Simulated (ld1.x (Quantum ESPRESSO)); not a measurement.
# A TM potential for holmium, from input to tests

Aim: build the potential from the settings below, then test how well it stands in for the atom: other configurations, scattering, ghost states and the plane-wave cutoff that it needs.

The numbers are computed with ld1.x (Quantum ESPRESSO) 7.5 (PBE, scalar-relativistic, spin-unpolarised reference atom).

## 1. The atom and the settings

The settings as typed:

```json
{
 "element": "holmium (Ho, Z = 67)",
 "type": "norm-conserving Troullier–Martins (Kleinman–Bylander form)",
 "frozen core": "[Kr] 4d10",
 "valence charge": "21",
 "reference configuration": "4f11 5s2 5p6 5d0 6s2 6p0",
 "partial waves": "5s (bound): rc 1.30 bohr; 5p (bound): rc 2.50 bohr; 5d (bound, empty): rc 2.50 bohr; 4f (bound): rc 0.65 bohr",
 "occupied shells without a wave": "6s",
 "local potential": "all-electron potential smoothed inside 0.55 bohr (lloc = -1)",
 "core correction": "not asked for"
}
```

The outer shells as boxes (Hund's rule for the drawing; the calculation is spin-unpolarised):

```
[Kr] core
4d [↑↓][↑↓][↑↓][↑↓][↑↓]
4f [↑↓][↑↓][↑↓][↑↓][↑ ][↑ ][↑ ]
5s [↑↓]
5p [↑↓][↑↓][↑↓]
5d [  ][  ][  ][  ][  ]
6s [↑↓]
6p [  ][  ][  ]
```

The nodes and maxima of the atom's own shells, from an earlier all-electron run, set the scale for the radii.

All-electron outer shells of the reference configuration (PBE, scalar-relativistic, ld1.x):

```json
{"shell": "4p", "level (eV)": "-302.99", "outermost node (bohr)": "0.27", "outermost maximum (bohr)": "0.51"}
{"shell": "4d", "level (eV)": "-159.15", "outermost node (bohr)": "0.25", "outermost maximum (bohr)": "0.53"}
{"shell": "5s", "level (eV)": "-50.38", "outermost node (bohr)": "0.61", "outermost maximum (bohr)": "1.14"}
{"shell": "5p", "level (eV)": "-25.87", "outermost node (bohr)": "0.66", "outermost maximum (bohr)": "1.29"}
{"shell": "6s", "level (eV)": "-3.79", "outermost node (bohr)": "1.55", "outermost maximum (bohr)": "3.43"}
{"shell": "4f", "level (eV)": "-3.14", "outermost node (bohr)": "–", "outermost maximum (bohr)": "0.53"}
{"shell": "6p", "level (eV)": "-1.15", "outermost node (bohr)": "1.90", "outermost maximum (bohr)": "4.75"}
{"shell": "5d", "level (eV)": "-1.04", "outermost node (bohr)": "0.75", "outermost maximum (bohr)": "2.11"}
```

## 2. Generating the potential

The input, Ho.in:

```
 &input
   title='Ho', zed=67., rel=1, dft='PBE', iswitch=3,
   config='[Xe] 4f11 5d0 6s2 6p0',
   nld=4, rlderiv=2.70, eminld=-6.0, emaxld=5.0, deld=0.02
 /
 &inputp
   pseudotype=2, tm=.true., lloc=-1, rcloc=0.55,
   nlcc=.false.,
   file_pseudopw='Ho.UPF', file_wfcaegen='ae.wfc', file_wfcncgen='nc.wfc', file_beta='beta', file_chi='chi'
 /
4
5S  1  0   2.00   0.00  1.30  1.30  0.0
5P  2  1   6.00   0.00  2.50  2.50  0.0
5D  3  2   0.00   0.00  2.50  2.50  0.0
4F  4  3  11.00   0.00  0.65  0.65  0.0
 &test
   configts(1)='4f11 5s2 5p6 5d0 6s2 6p0'
 /
```

Started as:

```bash
ld1.x < Ho.in > Ho.out
```

Output in Ho.out (without the banner and most projector matrices):

```text
     Program LD1 v.7.5
     --------------------------- All-electron run ----------------------------

     Ho
     scalar relativistic calculation

     atomic number is 67.00
     dft =PBE   lsd =0 sic =0 latt =0  beta=0.20 tr2=1.0E-14
     Exchange-correlation= PBE
                           (   1   4   3   4   0   0   0)
     mesh =1265 r(mesh) =  99.01857 a.u. xmin = -7.00 dx = 0.01250
     1 Ry =  13.60569312 eV, c = 137.03599908

     n l     nl                  e(Ry)          e(Ha)          e(eV)
     1 0     1S 1( 2.00)     -4079.2450     -2039.6225    -55500.9551
     2 0     2S 1( 2.00)      -682.3114      -341.1557     -9283.3201
     2 1     2P 1( 6.00)      -604.4129      -302.2064     -8223.4560
     3 0     3S 1( 2.00)      -152.3901       -76.1951     -2073.3734
     3 1     3P 1( 6.00)      -128.5900       -64.2950     -1749.5567
     4 0     4S 1( 2.00)       -30.0998       -15.0499      -409.5280
     4 1     4P 1( 6.00)       -22.2694       -11.1347      -302.9907
     3 2     3D 1(10.00)       -98.4148       -49.2074     -1339.0017
     5 0     5S 1( 2.00)        -3.7025        -1.8513       -50.3753
     5 1     5P 1( 6.00)        -1.9011        -0.9505       -25.8656
     4 2     4D 1(10.00)       -11.6975        -5.8488      -159.1532
     4 3     4F 1(11.00)        -0.2309        -0.1155        -3.1421
     5 2     5D 1( 0.00)        -0.0766        -0.0383        -1.0416
     6 0     6S 1( 2.00)        -0.2784        -0.1392        -3.7880
     6 1     6P 1( 0.00)        -0.0843        -0.0421        -1.1463

     final scf error:  9.4E-15 reached in  24 iterations

     Etot =  -25232.704068 Ry,  -12616.352034 Ha, -343308.428208 eV

     Ekin =   27292.082600 Ry,   13646.041300 Ha,  371327.700541 eV
     Encl =  -61840.447780 Ry,  -30920.223890 Ha, -841382.155079 eV
     Eh   =    9856.161961 Ry,    4928.080980 Ha,  134099.915006 eV
     Exc  =    -540.500848 Ry,    -270.250424 Ha,   -7353.888677 eV

     normalization and overlap integrals

     s(1S/1S) =  1.000000  <r> =   0.0207  <r2> =    0.0006  r(max) =   0.0132
     s(2S/2S) =  1.000000  <r> =   0.0881  <r2> =    0.0092  r(max) =   0.0749
     s(2P/2P) =  1.000000  <r> =   0.0781  <r2> =    0.0074  r(max) =   0.0605
     s(3S/3S) =  1.000000  <r> =   0.2298  <r2> =    0.0604  r(max) =   0.2113
     s(3P/3P) =  1.000000  <r> =   0.2289  <r2> =    0.0607  r(max) =   0.2086
     s(4S/4S) =  1.000000  <r> =   0.5188  <r2> =    0.3038  r(max) =   0.4821
     s(4P/4P) =  1.000000  <r> =   0.5501  <r2> =    0.3443  r(max) =   0.5068
     s(3D/3D) =  1.000000  <r> =   0.2079  <r2> =    0.0507  r(max) =   0.1687
     s(5S/5S) =  1.000000  <r> =   1.2768  <r2> =    1.8375  r(max) =   1.1420
     s(5P/5P) =  1.000000  <r> =   1.5214  <r2> =    2.6430  r(max) =   1.2941
     s(4D/4D) =  1.000000  <r> =   0.5964  <r2> =    0.4131  r(max) =   0.5261
     s(4F/4F) =  1.000001  <r> =   0.8561  <r2> =    1.0316  r(max) =   0.5261
     s(5D/5D) =  1.000000  <r> =   3.5967  <r2> =   16.9538  r(max) =   2.1071
     s(6S/6S) =  1.000000  <r> =   4.0657  <r2> =   18.8738  r(max) =   3.4308
     s(6P/6P) =  1.000000  <r> =   5.9222  <r2> =   40.6555  r(max) =   4.7484

     ------------------------ End of All-electron run ------------------------

     --------------------- Generating NC pseudopotential ---------------------

      Generating local potential from pseudized AE potential:
      Matching radius rcloc =   0.5500

      Local pseudo, rcloc= 0.546 Estimated cut-off energy=    82.14 Ry

      Wfc   5S  rcut= 1.310  Using Troullier-Martins method

      Wfc   5P  rcut= 2.510  Using Troullier-Martins method

      Wfc   5D  rcut= 2.510  Using Troullier-Martins method

      Wfc   4F  rcut= 0.651  Using Troullier-Martins method

     ------------------- End of pseudopotential generation -------------------

     [... the all-electron block is printed once more ...]


     Computing logarithmic derivative in   2.68875

       Warning: n=3, l=1 expected 1 nodes, found 2
       Setting wfc to zero for this iteration
       (This warning will only be printed once per wavefunction)

     Computing logarithmic derivative in   2.68875
     Computing the partial wave expansion
     R is outside the sphere for l=    0 j= 0.00
     R is outside the sphere for l=    1 j= 0.00
     R is outside the sphere for l=    2 j= 0.00
     R is outside the sphere for l=    3 j= 0.00

     ---------------------- Testing the pseudopotential ----------------------

     Ho
     scalar relativistic calculation

     atomic number is 67.00   valence charge is 21.00
     dft =PBE   lsd =0 sic =0 latt =0  beta=0.20 tr2=1.0E-14
     mesh =1265 r(mesh) =  99.01857 xmin = -7.00 dx = 0.01250

     n l     nl             e AE (Ry)        e PS (Ry)    De AE-PS (Ry)
     4 3     4F   1(11.00)       -0.23094       -0.22973       -0.00121
     1 0     5S   1( 2.00)       -3.70252       -3.70256        0.00005
     2 1     5P   1( 6.00)       -1.90109       -1.90109        0.00000
     3 2     5D   1( 0.00)       -0.07655       -0.07655       -0.00000
     2 0     6S   1( 2.00)       -0.27842       -0.27745       -0.00097
     3 1     6P   1( 0.00)       -0.08425       -0.08425        0.00000

     eps = 6.4E-15  iter = 30

     Etot =  -25232.704068 Ry,  -12616.352034 Ha, -343308.428208 eV
     Etotps =  -337.615489 Ry,    -168.807744 Ha,   -4593.492731 eV

     Ekin =     485.623451 Ry,     242.811725 Ha,    6607.243644 eV
     Encl =   -1104.983574 Ry,    -552.491787 Ha,  -15034.067414 eV
     Ehrt =     325.807684 Ry,     162.903842 Ha,    4432.839365 eV
     Ecxc =     -33.124101 Ry,     -16.562051 Ha,    -450.676358 eV
     Epseu=     -10.938948 Ry,      -5.469474 Ha,    -148.831968 eV

     ---------------------- End of pseudopotential test ----------------------
```

Run time: 5.6 s. Hardware: 1 thread, shared host. This counts the later configuration tests of the new file too.

All-electron and pseudo partial waves u(r) = r·R(r), from the program's wave files:

```tsv
r (bohr)	4f AE	4f PS
0.125	0.1676	0.0692
0.250	0.6458	0.5664
0.375	0.9860	1.0317
0.500	1.0990	1.1116
0.625	1.0690	1.0690
0.750	0.9773	0.9773
0.875	0.8683	0.8683
1.000	0.7617	0.7617
1.125	0.6649	0.6649
1.250	0.5796	0.5796
1.375	0.5055	0.5055
1.500	0.4416	0.4416
1.625	0.3867	0.3867
1.750	0.3396	0.3396
1.875	0.2991	0.2991
2.000	0.2642	0.2642
2.125	0.2342	0.2342
2.250	0.2082	0.2082
2.375	0.1857	0.1857
2.500	0.1661	0.1661
2.625	0.1491	0.1491
2.750	0.1342	0.1342
2.875	0.1211	0.1211
3.000	0.1096	0.1096
3.125	0.0995	0.0995
3.250	0.0906	0.0906
```

[end of part 1 of 2]
